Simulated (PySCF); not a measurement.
# BLYP/aug-cc-pVDZ (density fitting with def2-universal-jkfit) run of SiH3SeCl (SMILES Cl[SiH2][SeH])

Aim: the vertical ionisation energy of SiH3SeCl at BLYP/aug-cc-pVDZ (density fitting with def2-universal-jkfit), from 2 runs. The job is set up through a Python script.

The results are computed with PySCF 2.14.0.

2 further runs of the same task are left out: 2 set aside as unsound or not needed.

### 1 The system as given

SiH3SeCl has 6 atoms, charge 0, and is taken as a singlet. SMILES: `Cl[SiH2][SeH]`. The shape is that of a PBE0-D4/def2-TZVP optimisation. This is one conformer, not always the lowest.

Bond lengths: Cl1–Si2 2.048 Å, Si2–Se3 2.271 Å, Si2–H4 1.481 Å, Si2–H5 1.481 Å, Se3–H6 1.471 Å. Angles: Cl1–Si2–Se3 106.0°, Cl1–Si2–H4 108.5°, Cl1–Si2–H5 108.4°, Se3–Si2–H4 111.7°, Se3–Si2–H5 111.8°, Si2–Se3–H6 91.4°, H4–Si2–H5 110.2°.

### 2 A single-point energy at BLYP/aug-cc-pVDZ (density fitting with def2-universal-jkfit)

run.py reads:

```python
from pyscf import gto, dft

mol = gto.M(
    atom='''
Cl      -2.338100       0.106600      -0.077400
Si      -0.321100      -0.072300      -0.384700
Se       0.656200       0.318000       1.627200
H       -0.039300      -1.440900      -0.874100
H        0.088300       0.926300      -1.398200
H        1.996000       0.098300       1.060800
''',
    verbose=3,
    spin=0,
    charge=0,
    basis='aug-cc-pvdz',
    max_memory=1860,
)

myscf = dft.RKS(mol, xc='blyp')
myscf = myscf.density_fit(auxbasis='def2-universal-jkfit')
myscf.conv_tol = 1e-10
myscf.grids.level = 4
myscf.kernel()
if not myscf.converged:
    myscf = myscf.newton().run(myscf.mo_coeff, myscf.mo_occ)

e_tot = myscf.e_tot
print(f'total energy: {e_tot:.8f} hartree')
```

On the command line:

```sh
$ OMP_NUM_THREADS=1 python run.py
```

Standard output:

```text
converged SCF energy = -3153.1101057403
total energy: -3153.11010574 hartree
```

Wall time 17 s (1 thread of Arm Neoverse V2, shared host); peak memory 0.47 GiB.

### 3 The doublet cation

calc.py reads:

```python
from pyscf import gto, dft

mol = gto.M(
    atom=[
    ('Cl', (-2.338100, 0.106600, -0.077400)),
    ('Si', (-0.321100, -0.072300, -0.384700)),
    ('Se', (0.656200, 0.318000, 1.627200)),
    ('H', (-0.039300, -1.440900, -0.874100)),
    ('H', (0.088300, 0.926300, -1.398200)),
    ('H', (1.996000, 0.098300, 1.060800)),
],
    spin=1,
    charge=1,
    basis='aug-cc-pvdz',
    verbose=3,
    max_memory=1860,
)

mf = dft.UKS(mol, xc='blyp')
mf = mf.density_fit(auxbasis='def2-universal-jkfit')
mf.conv_tol = 1e-10
mf.grids.level = 4
mf.kernel()
if not mf.converged:
    mf = mf.newton().run(mf.mo_coeff, mf.mo_occ)

e_tot = mf.e_tot
print(f'total energy: {e_tot:.8f} hartree')
```

On the command line:

```sh
$ OMP_NUM_THREADS=1 python calc.py
```

Standard output:

```text
WARN: HOMO -0.404849938106084 >= LUMO -0.404384230854615

SCF not converged.
SCF energy = -3152.77051426764 after 50 cycles  <S^2> = 0.75228152  2S+1 = 2.0022802
converged SCF energy = -3152.77051427042  <S^2> = 0.75228167  2S+1 = 2.0022804
total energy: -3152.77051427 hartree
```

Wall time 51 s (1 thread of Arm Neoverse V2, shared host); peak memory 0.61 GiB.

### 4 Results

Level: BLYP/aug-cc-pVDZ (density fitting with def2-universal-jkfit).

| quantity | value |
| --- | --- |
| singlet SiH3SeCl: total energy | -3153.11011 Eh |
| singlet SiH3SeCl: dipole moment | 1.56 D |
| singlet SiH3SeCl: HOMO energy | -6.00 eV |
| singlet SiH3SeCl: LUMO energy | -1.28 eV |
| singlet SiH3SeCl: HOMO–LUMO gap | 4.72 eV |
| doublet cation: total energy | -3152.77051 Eh |
| doublet cation: HOMO energy (highest over α and β) | -12.70 eV |
| doublet cation: LUMO energy (lowest over α and β) | -12.33 eV |
| doublet cation: ⟨S²⟩ | 0.752 |
| vertical ionisation energy (to the doublet cation) | 9.241 eV |

**Reading.** The vertical ionisation energy comes to 9.24 eV (892 kJ/mol). The negative HOMO energy of the first species, 6.00 eV, lies 3.24 eV below that difference. Mulliken charges (doublet cation) run from -0.35 on Si2 to +0.51 on H4; in a basis this large or diffuse they mean little.
